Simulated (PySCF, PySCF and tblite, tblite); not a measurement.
# 1,3,6-trioxocane (C5H10O3): a path driven as ring inversion, and NMR exchange, part 3 of 3

PySCF and tblite. Atoms count from 0. The steps go on from the part before.

### 17 Single-point energy, minimum 3: revPBE/pcSseg-1

Job settings and geometry (Å):

```
{"job": {"kind": "sp", "xc": "revPBE", "basis": "pcSseg-1", "pop": false}, "charge": 0, "multiplicity": 1}
C      0.543324    -1.361687    -0.481213
C      1.384725    -0.698551     0.619276
O      1.818461     0.621193     0.337001
C      0.882624     1.548473    -0.139157
O     -0.330927     1.599107     0.537395
C     -1.411309     0.864136    -0.007593
C     -1.533366    -0.570789     0.523679
O     -0.826602    -1.565292    -0.184941
H      0.650374    -0.784917    -1.411099
H      0.916744    -2.369982    -0.675469
H      2.318536    -1.246797     0.757267
H      0.836606    -0.716988     1.569299
H      1.375493     2.516415     0.009930
H      0.703528     1.403183    -1.222958
H     -2.304224     1.416125     0.298384
H     -1.359222     0.856898    -1.104579
H     -1.259491    -0.565649     1.588140
H     -2.574457    -0.892640     0.441753
```

The log of the run:

```text
coarse grid: 14888 points
cycle   1  E = -421.7159054324  dE =  1.005e+00  |g| = 9.559e-01  |ddm| = 3.685e+00
cycle   2  E = -421.2821949956  dE =  4.337e-01  |g| = 1.793e+00  |ddm| = 2.756e+00
cycle   3  E = -421.8761233935  dE = -5.939e-01  |g| = 1.699e-01  |ddm| = 2.072e+00
cycle   4  E = -421.8810532375  dE = -4.930e-03  |g| = 7.019e-02  |ddm| = 1.546e-01
cycle   5  E = -421.8820717259  dE = -1.018e-03  |g| = 2.398e-02  |ddm| = 6.971e-02
cycle   6  E = -421.8821666470  dE = -9.492e-05  |g| = 8.297e-03  |ddm| = 2.359e-02
cycle   7  E = -421.8821796350  dE = -1.299e-05  |g| = 1.775e-03  |ddm| = 8.737e-03
cycle   8  E = -421.8821803062  dE = -6.711e-07  |g| = 2.594e-04  |ddm| = 1.951e-03
final grid: 143384 points
cycle   9  E = -421.9898520499  dE = -4.953e-05  |g| = 2.922e-02  |ddm| = 5.431e-02
cycle  10  E = -421.9894334765  dE =  4.186e-04  |g| = 5.672e-02  |ddm| = 5.019e-02
cycle  11  E = -421.9900026897  dE = -5.692e-04  |g| = 3.224e-03  |ddm| = 3.578e-02
cycle  12  E = -421.9900049568  dE = -2.267e-06  |g| = 8.724e-04  |ddm| = 3.984e-03
cycle  13  E = -421.9900050960  dE = -1.392e-07  |g| = 2.740e-04  |ddm| = 9.039e-04
cycle  14  E = -421.9900051077  dE = -1.165e-08  |g| = 1.123e-04  |ddm| = 3.132e-04
cycle  15  E = -421.9900051101  dE = -2.418e-09  |g| = 1.391e-05  |ddm| = 1.109e-04
cycle  16  E = -421.9900051101  dE = -4.593e-11  |g| = 2.826e-06  |ddm| = 1.714e-05
converged SCF energy = -421.9900051101
```

It took 46 s on 1 thread of Arm Neoverse N1, shared host; peak memory 0.48 GiB.

In short: HOMO -5.59 eV, LUMO 0.64 eV; dipole 0.92 D.

Single-point energy, minimum 4: revPBE/pcSseg-1:

Job settings and geometry (Å):

```
{"job": {"kind": "sp", "xc": "revPBE", "basis": "pcSseg-1", "pop": false}, "charge": 0, "multiplicity": 1}
C      0.423228    -1.380847    -0.435160
C      1.458932    -0.783430     0.525536
O      1.200216     0.521835     1.009861
C      0.826075     1.508104     0.091972
O     -0.527537     1.843662     0.148843
C     -1.463252     0.865407    -0.266260
C     -1.499527    -0.389162     0.624403
O     -0.875449    -1.539517     0.081691
H      0.401128    -0.795668    -1.366576
H      0.746247    -2.393920    -0.688605
H      2.432111    -0.798533     0.010375
H      1.525051    -1.395536     1.427968
H      1.339845     2.431008     0.386161
H      1.128780     1.233453    -0.934153
H     -2.421725     1.383516    -0.202384
H     -1.293077     0.581657    -1.314306
H     -1.068112    -0.133296     1.600427
H     -2.533984    -0.707274     0.771655
```

The log of the run:

```text
coarse grid: 14888 points
cycle   1  E = -421.7187865661  dE =  1.007e+00  |g| = 9.582e-01  |ddm| = 3.682e+00
cycle   2  E = -421.2477907094  dE =  4.710e-01  |g| = 1.842e+00  |ddm| = 2.973e+00
cycle   3  E = -421.8800296459  dE = -6.322e-01  |g| = 1.755e-01  |ddm| = 2.296e+00
cycle   4  E = -421.8853091386  dE = -5.279e-03  |g| = 7.510e-02  |ddm| = 1.666e-01
cycle   5  E = -421.8864189208  dE = -1.110e-03  |g| = 2.704e-02  |ddm| = 7.484e-02
cycle   6  E = -421.8865377046  dE = -1.188e-04  |g| = 9.104e-03  |ddm| = 2.678e-02
cycle   7  E = -421.8865539173  dE = -1.621e-05  |g| = 1.772e-03  |ddm| = 9.603e-03
cycle   8  E = -421.8865545626  dE = -6.454e-07  |g| = 4.025e-04  |ddm| = 1.924e-03
final grid: 143384 points
cycle   9  E = -421.9936480306  dE = -6.296e-05  |g| = 2.844e-02  |ddm| = 5.345e-02
cycle  10  E = -421.9932493113  dE =  3.987e-04  |g| = 5.530e-02  |ddm| = 4.927e-02
cycle  11  E = -421.9937899221  dE = -5.406e-04  |g| = 3.337e-03  |ddm| = 3.555e-02
cycle  12  E = -421.9937924346  dE = -2.512e-06  |g| = 8.547e-04  |ddm| = 4.387e-03
cycle  13  E = -421.9937925714  dE = -1.369e-07  |g| = 2.711e-04  |ddm| = 9.019e-04
cycle  14  E = -421.9937925828  dE = -1.133e-08  |g| = 1.156e-04  |ddm| = 3.220e-04
cycle  15  E = -421.9937925853  dE = -2.479e-09  |g| = 1.671e-05  |ddm| = 1.136e-04
cycle  16  E = -421.9937925853  dE = -5.650e-11  |g| = 6.770e-06  |ddm| = 2.075e-05
converged SCF energy = -421.9937925853
```

It took 47 s on 1 thread of Arm Neoverse N1, shared host; peak memory 0.49 GiB.

Key values: HOMO -5.37 eV, LUMO 0.68 eV; dipole 1.59 D.

### 18 Barriers, rates and exchange

Job settings and geometry (Å):

```
{"job": {"smiles": "C1COCOCCO1", "charge": 0, "mult": 1, "motion": "ring", "what": "8-membered ring", "atoms": [0, 1, 2, 3, 4, 5, 6, 7], "ring": [0, 1, 2, 3, 4, 5, 6, 7], "study": "path", "level": {"kind": "nmr", "xc": "revPBE", "basis": "pcSseg-1"}, "fields": [600, 700, 900], "first": 5, "seed": 575, "kind": "path"}, "charge": 0, "multiplicity": 1}
C      0.593880    -1.618119     0.157883
C      1.605870    -0.474742     0.343459
O      1.549231     0.523366    -0.656052
C      0.731828     1.625460    -0.421144
O     -0.615587     1.473953    -0.736742
C     -1.450249     0.866935     0.229364
C     -1.596654    -0.656583     0.076382
O     -0.649993    -1.419241     0.785602
H      0.463858    -1.799268    -0.917372
H      1.001617    -2.518032     0.626681
H      2.613785    -0.892371     0.265599
H      1.479261    -0.033125     1.341130
H      0.840452     1.962078     0.629915
H      1.097775     2.400635    -1.103271
H     -1.102532     1.100429     1.244747
H     -2.432789     1.322949     0.077455
H     -2.562449    -0.952931     0.494967
H     -1.576063    -0.905077    -0.993115
```

The log of the run:

```text
stationary points (kcal/mol above the start)
  n  kind          group   xTB      DFT    lowest mode
  0  minimum      Cs       0.00     0.00      63.5
  1  saddle       C1       9.82    10.62    -156.1
  2  intermediate C1       2.52     2.23     134.9
  3  intermediate C1       1.65     1.10     124.7
  4  saddle       C1       6.94    10.62    -114.6
  5  intermediate C1       5.61     7.66      94.3
  6  intermediate C1       3.66     5.08     141.5
  7  saddle       C1      11.73    15.62    -242.1
  8  minimum      Cs       0.00     0.00      63.0

GFN2-xTB energies: T/K, barrier G, reaction G (kcal/mol), k forward, k back (1/s)
 150.00    11.74     0.00   4.83e-05   4.88e-05
 200.00    11.79     0.00       1.09       1.09
 250.00    11.85     0.00        451        453
 298.15    11.92     0.00   2.22e+04   2.23e+04
 350.00    12.01     0.00   4.44e+05   4.46e+05
 400.00    12.11     0.00   3.81e+06   3.82e+06
 500.00    12.34     0.00   7.65e+07   7.66e+07

revPBE/pcSseg-1 + D3(BJ) energies: T/K, barrier G, reaction G (kcal/mol), k forward, k back (1/s)
 150.00    15.64     0.00   1.03e-10   1.04e-10
 200.00    15.68     0.00   6.09e-05   6.12e-05
 250.00    15.74     0.00       0.18      0.181
 298.15    15.81     0.00       31.8       31.9
 350.00    15.90     0.00   1.71e+03   1.71e+03
 400.00    16.00     0.00      3e+04      3e+04
 500.00    16.24     0.00   1.65e+06   1.65e+06
```

Barriers by level (kcal/mol; entropies in cal/(mol K)). Zero-point and thermal terms come from xTB in every row. ΔG‡ leaves symmetry out; the rate counts equivalent paths (a factor of 2) and all 3 saddles; effective ΔG‡, where given, is the barrier that would give that rate by Eyring's equation alone:

| level | ΔE‡ | with zero-point | ΔH‡ | ΔS‡ | ΔG‡ (298 K) | ΔE of reaction | k at 298 K (1/s) | effective ΔG‡ |
| --- | --- | --- | --- | --- | --- | --- | --- | --- |
| GFN2-xTB | 11.73 | 11.67 | 11.34 | -2.0 | 11.92 | 0.00 | 2.2e+04 | 11.52 |
| revPBE/pcSseg-1 + D3(BJ) | 15.62 | 15.56 | 15.23 | -2.0 | 15.81 | 0.00 | 32 | 15.40 |

Sites that the driver pairs across this motion, and where their lines would merge (no couplings; faster rotations or exchange between molecules can average them sooner):

| nucleus | sites: shielding (ppm) | proton frequency (MHz) | spread (Hz) | coalescence (K) | lines at 298 K |
| --- | --- | --- | --- | --- | --- |
| $^{1}$H | H12: 27.06; H13: 25.96 | 600 | 659 | 348 | 2 |
| $^{1}$H | H12: 27.06; H13: 25.96 | 700 | 769 | 350 | 2 |
| $^{1}$H | H12: 27.06; H13: 25.96 | 900 | 988 | 354 | 2 |
| $^{1}$H | H10, H15: 27.56; H11, H14: 28.19 | 600 | 380 | 340 | 2 |
| $^{1}$H | H10, H15: 27.56; H11, H14: 28.19 | 700 | 444 | 342 | 2 |
| $^{1}$H | H10, H15: 27.56; H11, H14: 28.19 | 900 | 571 | 346 | 2 |
| $^{1}$H | H8, H17: 27.94; H9, H16: 27.54 | 600 | 237 | 333 | 2 |
| $^{1}$H | H8, H17: 27.94; H9, H16: 27.54 | 700 | 276 | 335 | 2 |
| $^{1}$H | H8, H17: 27.94; H9, H16: 27.54 | 900 | 355 | 339 | 2 |

### 19 Summary of results

What follows sums up all 3 parts.

| quantity | value |
| --- | --- |
| barrier (revPBE/pcSseg-1 + D3(BJ)) | ΔE‡ 15.6, ΔG‡(298 K) 15.8 kcal/mol |
| barrier (GFN2-xTB) | ΔE‡ 11.7 kcal/mol |
| rate at 298 K | 32 s⁻¹ |
| end of the path | the start, renumbered or mirrored |
| coalescence of $^{1}$H H12 | 354 K at 900 MHz |

What this shows: A saddle search ended well below the top of its band, so the motion through it may differ from the one first driven. The barrier is 15.6 kcal/mol at the DFT level (xTB: 11.7); with thermal terms and the count of paths the DFT value gives a rate of 32 s⁻¹ at 298 K. An error of 1.4 kcal/mol changes that rate tenfold. The $^{1}$H lines of H12 and its partners, 988 Hz apart at 900 MHz, merge at 354 K, so by this path alone the exchange at 298 K is slow for them; other paths were not followed. Low legs of the path were not refined.
